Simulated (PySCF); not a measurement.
# C5H5NOS: a tour of settings

Which settings matter for C5H5NOS (`C=Nc1ccc(O)s1`)?

The runs use PySCF 2.14.0, with density-fitted response routines of our own; the level of theory stands in each step. All values are computed, except where a source is named. Atoms are numbered from 0 throughout.

## (1) The molecule as given

13 atoms, charge 0, multiplicity 1; geometry from: GFN2-xTB.

Bonds of the start (Å): C0–N1 1.26, N1–C2 1.34, C2–C3 1.37, C3–C4 1.40, C4–C5 1.37, C5–O6 1.34, C5–S7 1.73, S7–C2 1.79, C0–H8 1.09, C0–H9 1.08, C3–H10 1.07, C4–H11 1.07, O6–H12 0.96.

## (2) NMR shieldings: LC-wPBE/def2-SVPD in dichloromethane

Job settings and geometry (Å):

```
{"job": {"kind": "nmr", "xc": "LC-wPBE", "basis": "def2-SVPD", "solvent": "dichloromethane", "pop": false}, "charge": 0, "multiplicity": 1}
C      2.763246     0.671256     0.196768
N      2.005862    -0.235885    -0.253196
C      0.673221    -0.229392    -0.171922
C     -0.160243    -1.211402    -0.632890
C     -1.526423    -0.968520    -0.418810
C     -1.755825     0.219615     0.213413
O     -2.960834     0.708775     0.547085
S     -0.297920     1.083025     0.571807
H      2.399607     1.567358     0.705168
H      3.826925     0.553868     0.070545
H      0.222493    -2.091560    -1.116241
H     -2.317894    -1.632076    -0.712019
H     -2.876605     1.565425     0.982564
```

Level: GIAO LC-wPBE/def2-SVPD NMR shielding, non-relativistic, IEF-PCM dichloromethane.

Run with:

```bash
OMP_NUM_THREADS=1 python probes_run.py task.json out
```

One launch serves the whole session: the jobs run in the order shown.

Standard output:

```text
coarse grid: 12304 points
cycle   1  E = -720.7875302675  dE =  1.972e+00  |g| = 6.263e-01  |ddm| = 8.189e+00
cycle   2  E = -720.8205214160  dE = -3.299e-02  |g| = 5.881e-01  |ddm| = 2.523e+00
cycle   3  E = -720.8837770750  dE = -6.326e-02  |g| = 6.394e-02  |ddm| = 1.423e+00
cycle   4  E = -720.8850626559  dE = -1.286e-03  |g| = 2.742e-02  |ddm| = 2.511e-01
cycle   5  E = -720.8853022987  dE = -2.396e-04  |g| = 1.097e-02  |ddm| = 9.431e-02
cycle   6  E = -720.8853466921  dE = -4.439e-05  |g| = 2.230e-03  |ddm| = 4.920e-02
cycle   7  E = -720.8853521281  dE = -5.436e-06  |g| = 1.136e-03  |ddm| = 2.173e-02
final grid: 116848 points
cycle   8  E = -720.9912384088  dE = -3.140e-05  |g| = 5.025e-03  |ddm| = 1.182e-01
cycle   9  E = -720.9912409807  dE = -2.572e-06  |g| = 4.424e-03  |ddm| = 3.057e-02
cycle  10  E = -720.9912449607  dE = -3.980e-06  |g| = 5.560e-04  |ddm| = 1.639e-02
cycle  11  E = -720.9912450346  dE = -7.391e-08  |g| = 2.513e-04  |ddm| = 2.217e-03
cycle  12  E = -720.9912450625  dE = -2.794e-08  |g| = 7.791e-05  |ddm| = 9.048e-04
cycle  13  E = -720.9912450668  dE = -4.271e-09  |g| = 3.392e-05  |ddm| = 4.409e-04
cycle  14  E = -720.9912450687  dE = -1.894e-09  |g| = 1.601e-05  |ddm| = 2.237e-04
cycle  15  E = -720.9912450690  dE = -2.744e-10  |g| = 5.554e-06  |ddm| = 9.072e-05
converged SCF energy = -720.9912450690

GIAO shielding tensors (ppm)
atom      isotropic    diamagn.    paramagn.     s11        s22        s33       span
  0 C       53.171     244.595    -191.424    -25.536     39.987    145.062    170.599
  1 N      -63.029     264.106    -327.134   -358.403   -103.716    273.033    631.436
  2 C       58.682     265.506    -206.824     -6.648     85.294     97.400    104.047
  3 C       64.852     255.918    -191.066     -5.882     43.974    156.465    162.347
  4 C       96.520     250.401    -153.881     32.955     92.365    164.241    131.287
  5 C       32.959     273.575    -240.616    -48.940     42.691    105.127    154.066
  6 O      250.261     363.592    -113.331    191.291    272.032    287.461     96.170
  7 S      435.968    1059.745    -623.777    339.157    474.428    494.319    155.162
  8 H       24.148      35.419     -11.271     21.807     22.614     28.024      6.217
  9 H       24.795      31.725      -6.929     22.945     25.036     26.406      3.461
 10 H       24.659      24.953      -0.294     22.875     24.536     26.566      3.691
 11 H       25.733      24.812       0.920     22.909     25.346     28.943      6.034
 12 H       26.236      31.703      -5.466     17.260     25.414     36.035     18.775
```

It took 25 s on 1 thread of Arm Neoverse V2, shared host; peak memory 0.97 GiB.

No reference compound was run at this level, so shieldings alone are listed.

| atoms | environment | σ (ppm) |
| --- | --- | --- |
| C5 | aromatic carbon bearing oxygen | 33.0 |
| C0 | C=N carbon | 53.2 |
| C2 | aromatic carbon bearing nitrogen | 58.7 |
| C3 | aromatic CH | 64.9 |
| C4 | aromatic CH | 96.5 |
| H8 | hydrogen on a C=N carbon | 24.15 |
| H10 | hydrogen on an aromatic CH | 24.66 |
| H9 | hydrogen on a C=N carbon | 24.80 |
| H11 | hydrogen on an aromatic CH | 25.73 |
| H12 | hydrogen on a phenol-type oxygen | 26.24 |
| N1 | imine nitrogen | -63.0 |
| O6 | phenol-type oxygen | 250.3 |
| S7 | aromatic ring sulfur | 436 |

Ring of atoms C2, C3, C4, C5, S7: NICS(0) -8.8, NICS(1) -6.6, NICS(1)zz -15.4 ppm (means of both faces).

## (3) Excited states and response: wB97X-D/def2-SVPD in benzene

Settings changed since step 2:

```diff
@@ -1,2 +1,2 @@
-{"job": {"kind": "nmr", "xc": "LC-wPBE", "basis": "def2-SVPD", "solvent": "dichloromethane", "pop": false}, "charge": 0, "multiplicity": 1}
+{"job": {"kind": "uv", "xc": "wB97X-D", "basis": "def2-SVPD", "solvent": "benzene", "nstates": 12, "ntriplets": 2, "tda": false, "grid": 3}, "charge": 0, "multiplicity": 1}
 C      2.763246     0.671256     0.196768
```

With the program's defaults for keys left out, this is: TDDFT wB97X-D/def2-SVPD, vertical, IEF-PCM benzene (non-equilibrium linear response), core orbitals frozen in the response.

Standard output:

```text
coarse grid: 12304 points
cycle   1  E = -721.0294812472  dE =  1.814e+00  |g| = 6.104e-01  |ddm| = 7.733e+00
cycle   2  E = -721.0356755651  dE = -6.194e-03  |g| = 6.537e-01  |ddm| = 2.539e+00
cycle   3  E = -721.1149860928  dE = -7.931e-02  |g| = 5.587e-02  |ddm| = 1.451e+00
cycle   4  E = -721.1157605782  dE = -7.745e-04  |g| = 2.634e-02  |ddm| = 1.991e-01
cycle   5  E = -721.1159375002  dE = -1.769e-04  |g| = 1.027e-02  |ddm| = 8.836e-02
cycle   6  E = -721.1159685032  dE = -3.100e-05  |g| = 2.053e-03  |ddm| = 4.186e-02
cycle   7  E = -721.1159706499  dE = -2.147e-06  |g| = 1.044e-03  |ddm| = 1.095e-02
final grid: 166496 points
cycle   8  E = -721.2057767888  dE = -9.217e-05  |g| = 6.957e-03  |ddm| = 2.643e-01
cycle   9  E = -721.2057755946  dE =  1.194e-06  |g| = 7.940e-03  |ddm| = 3.383e-02
cycle  10  E = -721.2057884763  dE = -1.288e-05  |g| = 6.842e-04  |ddm| = 2.626e-02
cycle  11  E = -721.2057886268  dE = -1.505e-07  |g| = 4.072e-04  |ddm| = 3.867e-03
cycle  12  E = -721.2057886816  dE = -5.473e-08  |g| = 1.390e-04  |ddm| = 2.361e-03
cycle  13  E = -721.2057886892  dE = -7.631e-09  |g| = 4.397e-05  |ddm| = 7.331e-04
cycle  14  E = -721.2057886907  dE = -1.527e-09  |g| = 2.215e-05  |ddm| = 2.448e-04
cycle  15  E = -721.2057886911  dE = -3.606e-10  |g| = 7.225e-06  |ddm| = 1.234e-04
converged SCF energy = -721.2057886911

Static polarisability (au): isotropic 112.859, principal 60.504 110.722 167.351

Singlet excitations
state   eV       nm        f      main configurations
  1   4.0370    307.1   0.39237   H->L 0.96
  2   4.4743    277.1   0.00142   H-2->L 0.94
  3   4.7917    258.7   0.00025   H->L+1 0.85
  4   5.2835    234.7   0.11352   H-1->L 0.92
  5   5.9095    209.8   0.00080   H-1->L+1 0.79, H-1->L+2 0.09
  6   6.0008    206.6   0.00164   H->L+2 0.64, H->L+4 0.23
  7   6.3415    195.5   0.21990   H->L+3 0.90
  8   6.6332    186.9   0.00011   H->L+4 0.63, H->L+2 0.16
  9   6.9086    179.5   0.00029   H->L+5 0.77
 10   7.0185    176.7   0.02186   H->L+9 0.66, H-3->L 0.23
 11   7.1024    174.6   0.20324   H-2->L+1 0.72
 12   7.2380    171.3   0.00351   H->L+6 0.25, H-1->L+2 0.19, H->L+8 0.15

Triplet excitations (Tamm-Dancoff, eV): 2.5146 4.0304
```

It took 38 s on 1 thread of Arm Neoverse V2, shared host; peak memory 0.95 GiB.

The orbitals next to the gap, with their largest atomic shares:

| orbital | eV | atoms |
| --- | --- | --- |
| HOMO−3 | -11.26 | O6 21 %, N1 17 %, S7 12 % |
| HOMO−2 | -9.52 | N1 54 %, C0 13 %, S7 12 % |
| HOMO−1 | -9.35 | S7 48 %, C3 17 %, C4 16 % |
| HOMO | -7.75 | C2 20 %, C5 16 %, C4 15 % |
| LUMO | 0.10 | C0 23 %, N1 16 %, C3 14 % |
| LUMO+1 | 1.41 | S7 49 %, O6 15 %, H12 12 % |
| LUMO+2 | 2.25 | S7 51 %, C0 13 %, H8 9 % |

With each of the 12 states as a Gaussian band of 0.4 eV half-width at 1/e, the curve within the window shown has maxima at 307 nm (ε 16,000), 234 nm (ε 4,600), 194 nm (ε 9,300), 175 nm (ε 9,500) L/(mol cm). Beyond the last state computed it falls off for lack of states. The curve at chosen wavelengths:

(nm, ε (L/mol/cm)): (164, 2761), (172, 8845), (180, 8271), (188, 8045), (195, 9229), (203, 6242), (211, 2781), (219, 2491), (227, 3944), (235, 4603), (242, 3857), (250, 2402), (258, 1516), (266, 1925), (274, 3942), (282, 7408), (289, 10940), (297, 14310), (305, 15861), (313, 15246), (321, 12971), (329, 9941), (336, 7317), (344, 4795), (352, 2941), (360, 1705)

Ground-state properties from the same run:

| property | computed |
| --- | --- |
| dipole moment (D) | 2.11 |
| polarisability (Å³) | 16.72 |
| HOMO–LUMO gap (eV) | 7.85 |
| −ε(HOMO) (eV) | 7.75 |

## (4) Excited states and response: PBE0/def2-SVPD

Settings changed since step 3:

```diff
@@ -1,2 +1,2 @@
-{"job": {"kind": "uv", "xc": "wB97X-D", "basis": "def2-SVPD", "solvent": "benzene", "nstates": 12, "ntriplets": 2, "tda": false, "grid": 3}, "charge": 0, "multiplicity": 1}
+{"job": {"kind": "uv", "xc": "PBE0", "basis": "def2-SVPD", "nstates": 6, "ntriplets": 5, "tda": true, "scf": {"conv": 1e-11}}, "charge": 0, "multiplicity": 1}
 C      2.763246     0.671256     0.196768
```

Method: TDA PBE0/def2-SVPD, vertical, gas phase, core orbitals frozen in the response.

Standard output:

```text
final grid: 116848 points
cycle   1  E = -720.7426211881  dE =  1.568e+00  |g| = 5.915e-01  |ddm| = 8.577e+00
cycle   2  E = -720.6469027789  dE =  9.572e-02  |g| = 8.884e-01  |ddm| = 3.521e+00
cycle   3  E = -720.8148624252  dE = -1.680e-01  |g| = 1.098e-01  |ddm| = 2.391e+00
cycle   4  E = -720.8174406461  dE = -2.578e-03  |g| = 5.677e-02  |ddm| = 3.324e-01
cycle   5  E = -720.8181819624  dE = -7.413e-04  |g| = 1.684e-02  |ddm| = 1.726e-01
cycle   6  E = -720.8182521455  dE = -7.018e-05  |g| = 2.825e-03  |ddm| = 7.911e-02
cycle   7  E = -720.8182540236  dE = -1.878e-06  |g| = 8.101e-04  |ddm| = 1.217e-02
cycle   8  E = -720.8182541594  dE = -1.357e-07  |g| = 3.349e-04  |ddm| = 1.990e-03
cycle   9  E = -720.8182541813  dE = -2.190e-08  |g| = 1.666e-04  |ddm| = 1.562e-03
cycle  10  E = -720.8182541893  dE = -8.005e-09  |g| = 3.779e-05  |ddm| = 5.863e-04
cycle  11  E = -720.8182541897  dE = -3.884e-10  |g| = 1.034e-05  |ddm| = 1.397e-04
cycle  12  E = -720.8182541897  dE = -1.546e-11  |g| = 6.330e-06  |ddm| = 4.209e-05
cycle  13  E = -720.8182541897  dE = -1.296e-11  |g| = 1.235e-06  |ddm| = 1.995e-05
cycle  14  E = -720.8182541897  dE =  1.137e-12  |g| = 4.961e-07  |ddm| = 4.612e-06
converged SCF energy = -720.8182541897

Static polarisability (au): isotropic 97.145, principal 52.724 94.491 144.219

Singlet excitations
state   eV       nm        f      main configurations
  1   4.3229    286.8   0.30821   H->L 0.72, H-2->L 0.10
  2   4.3390    285.7   0.00338   H->L+1 0.66, H-2->L 0.31
  3   4.3795    283.1   0.05983   H-2->L 0.55, H->L+1 0.24, H->L 0.13
  4   5.1942    238.7   0.11630   H-1->L 0.80
  5   5.6229    220.5   0.00180   H->L+2 0.89
  6   5.6404    219.8   0.00039   H-1->L+1 0.86

Triplet excitations (Tamm-Dancoff, eV): 2.3744 3.8604 4.1564 4.2234 4.5292
```

Run time: 25 s. Hardware: 1 thread of Arm Neoverse V2, shared host; peak memory 0.86 GiB.

Key values: HOMO -6.08 eV, LUMO -1.59 eV; lowest singlet 4.32 eV.

(Part 1 of 2 ends here.)
